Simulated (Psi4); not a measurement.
# DSD-PBEP86/6-31G(d) (density fitting for correlation, spherical functions) run of CHClFNSi (SMILES FC1=N[SiH]1Cl)

What is the vertical ionisation energy of CHClFNSi at DSD-PBEP86/6-31G* (density fitting for correlation, spherical functions)? 

Program for the calculation: Psi4 1.11.

1 further run of the same task is left out (it didn't finish).

## 1. The structure to begin with

CHClFNSi: 6 atoms, total charge 0, spin state singlet. SMILES: `FC1=N[SiH]1Cl`. The shape is that of a PBE0-D4/def2-TZVP optimisation.

Bond lengths: F1–C2 1.310 Å, C2–N3 1.270 Å, C2–Si4 1.756 Å, N3–Si4 1.774 Å, Si4–Cl5 2.023 Å, Si4–H6 1.469 Å. Angles: F1–C2–N3 128.1°, F1–C2–Si4 162.2°, N3–C2–Si4 69.7°, C2–N3–Si4 68.1°, C2–Si4–N3 42.2°, C2–Si4–Cl5 123.2°, N3–Si4–Cl5 119.8°, C2–Si4–H6 125.2°, N3–Si4–H6 120.9°, Cl5–Si4–H6 109.4°.

## 2. A single-point energy at DSD-PBEP86/6-31G(d) (density fitting for correlation, spherical functions)

The input, run.py:

```python
import psi4

psi4.set_memory('2200 MB')
psi4.set_num_threads(1)
psi4.set_output_file('output.dat', False)

geom = psi4.geometry("""
0 1
F      0.29914365    -4.31103221    -1.20696808
C      0.40931468    -1.97230716    -0.40081091
N      2.34382731    -0.74020572     0.30424591
Si    -0.44200694     1.12098554     0.44370769
Cl    -0.99342902     3.91211102    -2.10987922
H     -1.53748117     1.86969503     2.88258823
units au
symmetry c1
no_reorient
no_com
""")

psi4.set_options({
    'basis': '6-31G*',
    'puream': True,
    'e_convergence': 1e-09,
    'd_convergence': 1e-08,
    'scf_type': 'pk',
    'dft_radial_points': 99,
    'dft_spherical_points': 590,
    'num_frozen_docc': 13,
})

energy_value = psi4.energy("DSD-PBEP86")
print('E =', round(energy_value, 9))
```

Launch:

```sh
$ python run.py
```

output.dat:

```text
[...]
  Running in c1 symmetry.
[...]
  Nuclear repulsion =  257.916144839213416
[...]
  Multiplicity = 1
[...]
  Nalpha       = 27
  Nbeta        = 27
[...]
    Number of basis functions: 80
[...]
   @RKS iter   1:  -941.49319293419626   -1.84540e-01   5.97204e-03 DIIS/ADIIS
[...]
   @RKS iter  13:  -941.60174758284938   -2.38742e-12   4.16933e-09 DIIS
[...]
    Orbital Energies [Eh]
    ---------------------
    Doubly Occupied:
       1A   -103.689560     2A    -67.927403     3A    -25.784413
       4A    -15.160197     5A    -11.008702     6A    -10.206007
       7A     -7.771255     8A     -7.767416     9A     -7.767138
      10A     -5.922352    11A     -4.113091    12A     -4.112409
      13A     -4.111038    14A     -1.531656    15A     -1.173602
      16A     -1.044644    17A     -0.776552    18A     -0.707567
      19A     -0.648984    20A     -0.626538    21A     -0.591930
      22A     -0.532514    23A     -0.505026    24A     -0.467864
      25A     -0.444487    26A     -0.430998    27A     -0.358696
[...]
  @RKS Final Energy:  -941.60174758284938
   => Energetics <=
    Nuclear Repulsion Energy =            257.9161448392134162
    One-Electron Energy =               -1814.0648300323841795
    Two-Electron Energy =                 635.0917228256040516
    DFT Exchange-Correlation Energy =     -20.5447852152825980
    Empirical Dispersion Energy =           0.0000000000000000
    VV10 Nonlocal Energy =                  0.0000000000000000
    Total Energy =                       -941.6017475828493843
[...]
 Multipole Moments:
 ------------------------------------------------------------------------------------
     Multipole            Electronic (a.u.)      Nuclear  (a.u.)        Total (a.u.)
 ------------------------------------------------------------------------------------
 L = 1.  Multiply by 2.5417464519 to convert [e a0] to [Debye]
 Dipole X            :          2.2512612           -3.0588996           -0.8076383
 Dipole Y            :        -27.8976093           28.2548070            0.3571977
 Dipole Z            :         38.3620644          -37.9113077            0.4507567
 Magnitude           :                                                    0.9914895
[...]
```

On the terminal:

```text
E = -941.947735813
```

Run time: 8.1 s. Hardware: 1 thread of Intel Xeon 6975P-C (Granite Rapids), shared host; peak memory 0.91 GiB.

## 3. The doublet cation

The input, run.py:

```python
import numpy as np
from ase.calculators.psi4 import Psi4
from ase import Atoms

atoms = Atoms(['F', 'C', 'N', 'Si', 'Cl', 'H'], positions=[
    [0.158300, -2.281300, -0.638700],
    [0.216600, -1.043700, -0.212100],
    [1.240300, -0.391700, 0.161000],
    [-0.233900, 0.593200, 0.234800],
    [-0.525700, 2.070200, -1.116500],
    [-0.813600, 0.989400, 1.525400],
])
calc = Psi4(atoms=atoms, method='dsd-pbep86', basis='6-31G*', memory='2200MB', num_threads=1, charge=1, multiplicity=2, label='psi4-calc', reference='uks')
calc.psi4.set_options({'puream': True, 'e_convergence': 1e-09, 'd_convergence': 1e-08, 'scf_type': 'pk', 'dft_radial_points': 99, 'dft_spherical_points': 590, 'num_frozen_docc': 13, 'maxiter': 100})
atoms.calc = calc

print(f'energy: {atoms.get_potential_energy():.6f} eV')
```

Launch:

```sh
$ python run.py
```

psi4-calc.dat:

```text
[...]
  Running in c1 symmetry.
[...]
  Nuclear repulsion =  257.916144657430209
[...]
  Multiplicity = 2
[...]
  Nalpha       = 27
  Nbeta        = 26
[...]
    Number of basis functions: 80
[...]
   @UKS iter   1:  -941.14701781952783    1.61636e-01   5.19507e-03 DIIS/ADIIS
[...]
   @UKS iter  23:  -941.24883041195721   -5.22959e-12   5.11690e-09 DIIS
[...]
   @S^2 Observed:                7.690466956E-01
[...]
    Orbital Energies [Eh]
    ---------------------
    Alpha Occupied:
       1A   -103.891790     2A    -68.192225     3A    -26.047628
       4A    -15.503772     5A    -11.306773     6A    -10.406539
       7A     -7.971742     8A     -7.968367     9A     -7.966981
      10A     -6.184805    11A     -4.377295    12A     -4.374519
      13A     -4.371673    14A     -1.788009    15A     -1.497484
      16A     -1.242759    17A     -1.043414    18A     -1.001062
      19A     -0.905602    20A     -0.899389    21A     -0.855047
      22A     -0.779187    23A     -0.768022    24A     -0.710129
      25A     -0.694423    26A     -0.647960    27A     -0.640241
    Alpha Virtual:
[...]
  @UKS Final Energy:  -941.24883041195721
   => Energetics <=
    Nuclear Repulsion Energy =            257.9161446574302090
    One-Electron Energy =               -1800.7246343687941135
    Two-Electron Energy =                 621.9964562760352464
    DFT Exchange-Correlation Energy =     -20.4367969766284325
    Empirical Dispersion Energy =           0.0000000000000000
    VV10 Nonlocal Energy =                  0.0000000000000000
    Total Energy =                       -941.2488304119572149
[...]
 Multipole Moments:
 ------------------------------------------------------------------------------------
     Multipole            Electronic (a.u.)      Nuclear  (a.u.)        Total (a.u.)
 ------------------------------------------------------------------------------------
 L = 1.  Multiply by 2.5417464519 to convert [e a0] to [Debye]
 Dipole X            :          0.2719299           -0.4624778           -0.1905479
 Dipole Y            :         -1.8240890            1.4357175           -0.3883715
 Dipole Z            :         -1.6781495            2.7001277            1.0219782
 Magnitude           :                                                    1.1097659
[...]
```

On the terminal:

```text
energy: -25621.821912 eV
```

It took 17 s on 1 thread of Intel Xeon 6975P-C (Granite Rapids), shared host; peak memory 0.92 GiB.

## 4. Summary of results

Level: DSD-PBEP86/6-31G* (density fitting for correlation, spherical functions), 13 core orbitals frozen.

| quantity | value |
| --- | --- |
| singlet CHClFNSi: total energy | -941.94774 Eh |
| singlet CHClFNSi: HOMO energy (SCF part's orbitals) | -9.76 eV |
| singlet CHClFNSi: LUMO energy (SCF part's orbitals) | 1.31 eV |
| singlet CHClFNSi: HOMO–LUMO gap (SCF part's orbitals) | 11.07 eV |
| doublet cation: total energy | -941.58460 Eh |
| doublet cation: HOMO energy (SCF part's orbitals) (highest over α and β) | -17.41 eV |
| doublet cation: LUMO energy (SCF part's orbitals) (lowest over α and β) | -9.43 eV |
| doublet cation: ⟨S²⟩ | 0.769 |
| vertical ionisation energy (to the doublet cation) | 9.882 eV |

Removing an electron at fixed nuclei costs 9.88 eV (953 kJ/mol). The negative HOMO energy of the first species, 9.76 eV, lies 0.12 eV below that difference.
